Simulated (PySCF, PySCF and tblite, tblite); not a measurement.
# C₅H₁₃AlS: a path driven as pyramidal inversion, and NMR exchange, part 2 of 2

PySCF and tblite. Atoms count from 0. Earlier steps stand in the parts before.

## 8. Shieldings, saddle of leg 1: PBE0/pcSseg-1 in chloroform

What the job is given:

```
{"job": {"kind": "nmr", "xc": "PBE0", "basis": "pcSseg-1", "solvent": "chloroform", "pop": false}, "charge": 0, "multiplicity": 1}
C      1.880565     1.766745    -0.922466
C      1.750448     0.486392    -0.565686
C      2.613541    -0.091667     0.523557
Al     0.369557    -0.394441    -1.728087
S     -1.339329    -0.856618    -0.037001
C     -2.536813    -1.794139     0.986790
C     -1.625362     0.814957     0.593443
H      2.580215     2.463765    -0.476272
H      1.255643     2.169984    -1.716089
H      1.990155    -0.446647     1.345674
H      3.161813    -0.952488     0.141014
H      3.325740     0.639036     0.910047
H      0.380546    -1.892625    -2.153938
H     -0.535407     0.605822    -2.522151
H     -3.538115    -1.425049     0.791458
H     -2.276935    -1.680880     2.034024
H     -2.451608    -2.831720     0.686253
H     -2.659008     1.099086     0.419820
H     -1.389421     0.853098     1.652987
H     -0.956226     1.467392     0.036624
```

The program printed:

```text
coarse grid: 16744 points
cycle   1  E = -838.2868232909  dE =  3.115e-01  |g| = 4.051e-01  |ddm| = 3.826e+00
cycle   2  E = -838.2813314357  dE =  5.492e-03  |g| = 4.356e-01  |ddm| = 7.886e-01
cycle   3  E = -838.3328291931  dE = -5.150e-02  |g| = 6.028e-02  |ddm| = 4.509e-01
cycle   4  E = -838.3335107818  dE = -6.816e-04  |g| = 3.458e-02  |ddm| = 7.230e-02
cycle   5  E = -838.3337968200  dE = -2.860e-04  |g| = 7.050e-03  |ddm| = 2.974e-02
cycle   6  E = -838.3338100916  dE = -1.327e-05  |g| = 1.728e-03  |ddm| = 8.923e-03
cycle   7  E = -838.3338107953  dE = -7.037e-07  |g| = 3.680e-04  |ddm| = 1.817e-03
final grid: 149512 points
cycle   8  E = -838.3778563948  dE = -3.077e-05  |g| = 9.479e-03  |ddm| = 2.969e-02
cycle   9  E = -838.3778471716  dE =  9.223e-06  |g| = 1.119e-02  |ddm| = 1.600e-02
cycle  10  E = -838.3778790861  dE = -3.191e-05  |g| = 7.112e-04  |ddm| = 9.007e-03
cycle  11  E = -838.3778791997  dE = -1.136e-07  |g| = 2.340e-04  |ddm| = 7.043e-04
cycle  12  E = -838.3778792124  dE = -1.268e-08  |g| = 7.646e-05  |ddm| = 2.631e-04
cycle  13  E = -838.3778792139  dE = -1.504e-09  |g| = 2.026e-05  |ddm| = 9.049e-05
cycle  14  E = -838.3778792140  dE = -1.030e-10  |g| = 3.196e-06  |ddm| = 1.890e-05
converged SCF energy = -838.3778792140

GIAO shielding tensors (ppm)
atom      isotropic    diamagn.    paramagn.     s11        s22        s33       span
  0 C       46.417     255.177    -208.760    -72.808     69.804    142.254    215.062
  1 C       14.496     258.917    -244.421   -106.968    -29.961    180.415    287.383
  2 C      159.337     246.955     -87.618    144.704    148.487    184.821     40.117
  3 Al     401.578     797.801    -396.222    372.464    405.753    426.517     54.053
  4 S      623.347    1062.944    -439.598    486.737    559.307    823.996    337.258
  5 C      159.705     250.069     -90.365    141.699    149.152    188.263     46.564
  6 C      161.959     255.783     -93.825    138.725    160.860    186.291     47.566
  7 H       25.241      31.225      -5.984     21.650     25.371     28.701      7.051
  8 H       25.709      32.495      -6.785     22.411     24.419     30.298      7.888
  9 H       29.395      31.868      -2.473     24.909     29.774     33.503      8.594
 10 H       29.453      28.767       0.685     25.658     27.910     34.789      9.131
 11 H       29.769      29.471       0.298     26.627     28.063     34.616      7.989
 12 H       27.210      30.872      -3.662     24.162     25.785     31.684      7.523
 13 H       27.421      31.848      -4.426     24.037     26.810     31.418      7.381
 14 H       28.946      28.697       0.249     23.499     26.573     36.765     13.266
 15 H       28.981      30.081      -1.100     23.467     26.936     36.540     13.072
 16 H       28.994      29.245      -0.251     23.802     26.007     37.173     13.371
 17 H       29.373      31.871      -2.497     24.238     26.813     37.069     12.831
 18 H       29.437      33.442      -4.004     25.336     26.549     36.427     11.091
 19 H       29.200      34.378      -5.177     22.944     28.304     36.352     13.408
```

Wall time 32 s (1 thread of Arm Neoverse V1, shared host); peak memory 1.1 GiB.

In short: HOMO -6.85 eV, LUMO -0.69 eV; dipole 5.48 D.

## 9. Shieldings, end: PBE0/pcSseg-1 in chloroform

What the job is given:

```
{"job": {"kind": "nmr", "xc": "PBE0", "basis": "pcSseg-1", "solvent": "chloroform", "pop": false}, "charge": 0, "multiplicity": 1}
C      1.726717     1.331355    -1.796005
C      1.657063     0.540618    -0.721155
C      2.644235     0.702599     0.405607
Al     0.246619    -0.835061    -1.072537
S     -1.742122     0.392629    -0.191312
C     -2.801961    -1.057119    -0.431179
C     -1.215799     0.140019     1.523883
H      2.453163     2.123464    -1.934322
H      1.011166     1.202286    -2.604093
H      2.138358     1.073594     1.298207
H      3.082002    -0.263530     0.659100
H      3.444695     1.397434     0.147424
H      0.069323    -2.094981    -0.140685
H     -0.386225    -0.962266    -2.497436
H     -3.524240    -1.107483     0.377774
H     -2.192585    -1.960884    -0.470343
H     -3.313623    -0.915636    -1.377903
H     -2.092506    -0.011374     2.145966
H     -0.540206    -0.713714     1.586759
H     -0.700232     1.045495     1.827541
```

The program printed:

```text
coarse grid: 16744 points
cycle   1  E = -838.3013215935  dE =  3.310e-01  |g| = 4.160e-01  |ddm| = 3.828e+00
cycle   2  E = -838.2963586899  dE =  4.963e-03  |g| = 4.449e-01  |ddm| = 8.356e-01
cycle   3  E = -838.3498438760  dE = -5.349e-02  |g| = 5.809e-02  |ddm| = 4.753e-01
cycle   4  E = -838.3504260997  dE = -5.822e-04  |g| = 3.546e-02  |ddm| = 7.138e-02
cycle   5  E = -838.3507322730  dE = -3.062e-04  |g| = 6.402e-03  |ddm| = 3.059e-02
cycle   6  E = -838.3507430367  dE = -1.076e-05  |g| = 1.529e-03  |ddm| = 7.914e-03
cycle   7  E = -838.3507435842  dE = -5.476e-07  |g| = 3.417e-04  |ddm| = 1.568e-03
final grid: 149512 points
cycle   8  E = -838.3947729345  dE = -3.349e-05  |g| = 9.387e-03  |ddm| = 2.871e-02
cycle   9  E = -838.3947644621  dE =  8.472e-06  |g| = 1.104e-02  |ddm| = 1.681e-02
cycle  10  E = -838.3947953043  dE = -3.084e-05  |g| = 7.263e-04  |ddm| = 9.226e-03
cycle  11  E = -838.3947954163  dE = -1.119e-07  |g| = 2.608e-04  |ddm| = 7.036e-04
cycle  12  E = -838.3947954328  dE = -1.655e-08  |g| = 7.359e-05  |ddm| = 2.690e-04
cycle  13  E = -838.3947954342  dE = -1.340e-09  |g| = 1.957e-05  |ddm| = 8.610e-05
cycle  14  E = -838.3947954342  dE = -9.163e-11  |g| = 3.004e-06  |ddm| = 1.894e-05
converged SCF energy = -838.3947954342

GIAO shielding tensors (ppm)
atom      isotropic    diamagn.    paramagn.     s11        s22        s33       span
  0 C       47.006     254.621    -207.615    -72.488     74.290    139.217    211.705
  1 C       15.956     258.143    -242.187   -113.010    -23.052    183.930    296.940
  2 C      158.217     246.840     -88.623    142.352    147.555    184.743     42.391
  3 Al     399.221     797.890    -398.669    374.843    379.152    443.668     68.825
  4 S      621.092    1060.915    -439.823    458.209    642.826    762.241    304.033
  5 C      161.901     253.156     -91.256    143.529    153.366    188.807     45.278
  6 C      159.857     255.263     -95.406    144.446    147.667    187.459     43.012
  7 H       25.327      30.880      -5.553     21.911     25.354     28.715      6.804
  8 H       25.607      32.495      -6.887     22.489     23.675     30.658      8.169
  9 H       29.477      30.991      -1.514     25.287     29.546     33.598      8.311
 10 H       29.359      29.374      -0.015     25.453     28.324     34.300      8.847
 11 H       29.757      28.807       0.950     26.524     28.048     34.699      8.174
 12 H       27.619      32.180      -4.561     24.928     27.247     30.681      5.753
 13 H       27.493      32.335      -4.842     24.396     26.206     31.877      7.480
 14 H       29.570      29.214       0.356     24.340     26.914     37.457     13.117
 15 H       28.681      30.954      -2.274     22.966     28.729     34.347     11.381
 16 H       29.324      29.660      -0.336     24.474     25.783     37.715     13.240
 17 H       29.444      30.791      -1.347     24.024     27.008     37.299     13.275
 18 H       28.681      33.246      -4.565     23.740     28.218     34.086     10.347
 19 H       29.322      32.460      -3.138     25.017     26.261     36.687     11.671
```

Wall time 32 s (1 thread of Arm Neoverse V1, shared host); peak memory 1.1 GiB.

This run: HOMO -6.94 eV, LUMO -0.03 eV; dipole 4.47 D.

## 10. Kinetics and line shapes

What the job is given:

```
{"job": {"smiles": "C=[C](C)[AlH2-][S+](C)C", "charge": 0, "mult": 1, "motion": "inversion", "what": "onium", "atoms": [4], "drives": [{"terms": [["t", [6, 3, 5, 4], 0.3333333333333333], ["t", [3, 5, 6, 4], 0.3333333333333333], ["t", [5, 6, 3, 4], 0.3333333333333333]], "neg": true, "n": 8}], "study": "path", "level": {"kind": "nmr", "xc": "PBE0", "basis": "pcSseg-1", "solvent": "chloroform"}, "fields": [250, 700, 900], "first": 3, "seed": 630, "kind": "path"}, "charge": 0, "multiplicity": 1}
C      1.581703     1.707261    -1.298195
C      1.648725     0.480762    -0.771674
C      2.815670     0.097061     0.101105
Al     0.066958    -0.607995    -1.335576
S     -0.920353    -0.969816     0.929417
C     -2.406530    -1.690293     0.189235
C     -1.438406     0.758484     1.083922
H      2.320855     2.484745    -1.142889
H      0.743903     1.976922    -1.935315
H      2.458971    -0.279390     1.061242
H      3.377207    -0.708788    -0.371662
H      3.488062     0.938496     0.275389
H      0.042194    -2.138698    -1.653471
H     -1.148581     0.209248    -1.922678
H     -2.501931    -1.360516    -0.846797
H     -3.272969    -1.395295     0.773067
H     -2.284005    -2.768239     0.224121
H     -1.572299     1.195425     0.095086
H     -2.358411     0.802018     1.658863
H     -0.645911     1.279287     1.611672
```

The program printed:

```text
stationary points (kcal/mol above the start)
  n  kind          group   xTB      DFT    lowest mode
  0  minimum      C1       0.00     0.00      35.4
  1  saddle       C1       8.38    12.72     -98.4
  2  minimum      C1       0.63     1.63       4.2

GFN2-xTB energies: T/K, barrier G, reaction G (kcal/mol), k forward, k back (1/s)
 150.00     7.92     0.20       8.93       17.5
 200.00     7.96     0.09    8.3e+03   1.05e+04
 250.00     8.02    -0.01   5.11e+05   4.97e+05
 298.15     8.08    -0.11   7.38e+06   6.09e+06
 350.00     8.17    -0.22    5.8e+07   4.22e+07
 400.00     8.26    -0.32   2.56e+08   1.71e+08
 500.00     8.48    -0.52   2.05e+09   1.22e+09

PBE0/pcSseg-1 + D3(BJ), IEF-PCM chloroform energies: T/K, barrier G, reaction G (kcal/mol), k forward, k back (1/s)
 150.00    12.26     1.20   4.34e-06   0.000243
 200.00    12.30     1.09      0.153       2.39
 250.00    12.35     0.99       83.2        606
 298.15    12.42     0.89   4.92e+03   2.19e+04
 350.00    12.50     0.78   1.14e+05    3.5e+05
 400.00    12.59     0.68    1.1e+06   2.58e+06
 500.00    12.81     0.48   2.62e+07   4.25e+07
```

Barriers by level (kcal/mol; entropies in cal/(mol K)). Zero-point and thermal terms come from xTB in every row. ΔG‡ leaves symmetry out; the rate counts one path; effective ΔG‡, where given, is the barrier that would give that rate by Eyring's equation alone:

```
                                     level    ΔE‡  with zero-point    ΔH‡   ΔS‡  ΔG‡ (298 K)  ΔE of reaction  k at 298 K (1/s)  effective ΔG‡
                                  GFN2-xTB   8.38             7.92   7.71  -1.3         8.08            0.63           7.4e+06           8.08
PBE0/pcSseg-1 + D3(BJ), IEF-PCM chloroform  12.72            12.26  12.04  -1.3        12.42            1.63           4.9e+03          12.42
```

Sites that the driver pairs across this motion, and where their lines would merge (no couplings; faster rotations or exchange between molecules can average them sooner):

```
nucleus                            sites: shielding (ppm)  proton frequency (MHz)  spread (Hz)  coalescence (K)  lines at 298 K
   ²⁷Al                      Al3: 397.8; Al3 (end): 399.2                     900          326              252               –
     ¹H                      H13: 27.82; H13 (end): 27.49                     900          299              250               –
    ¹³C                        C6: 158.9; C6 (end): 159.9                     900          217              247               –
    ¹³C                          C0: 47.9; C0 (end): 47.0                     900          212              247               –
     ¹H                      H12: 27.42; H12 (end): 27.62                     900          177              245               –
     ¹H                        H8: 25.77; H8 (end): 25.61                     900          143              242               –
    ¹³C                        C5: 162.4; C5 (end): 161.9                     900          107              239               –
     ¹H  H17, H18, H19: 29.26; H17, H18, H19 (end): 29.15                     900          104              239               –
```

Rows that set an atom against itself at the end compare its shielding in the two forms.

Lines of quadrupolar nuclei are broad, so their coalescence could hardly be seen.

## 11. Summary of results

What follows sums up all 2 parts.

```
                                            quantity                               value
barrier (PBE0/pcSseg-1 + D3(BJ), IEF-PCM chloroform)  ΔE‡ 12.7, ΔG‡(298 K) 12.4 kcal/mol
                                  barrier (GFN2-xTB)                    ΔE‡ 8.4 kcal/mol
                                       rate at 298 K                         4.9e+03 s⁻¹
                                     end of the path         1.6 kcal/mol from the start
```

**Reading.** The barrier is 12.7 kcal/mol at the DFT level (xTB: 8.4); with thermal terms and the count of paths the DFT value gives a rate of 4.9e+03 s⁻¹ at 298 K. An error of 1.4 kcal/mol changes that rate tenfold. It was not proven that each saddle links the two ends.
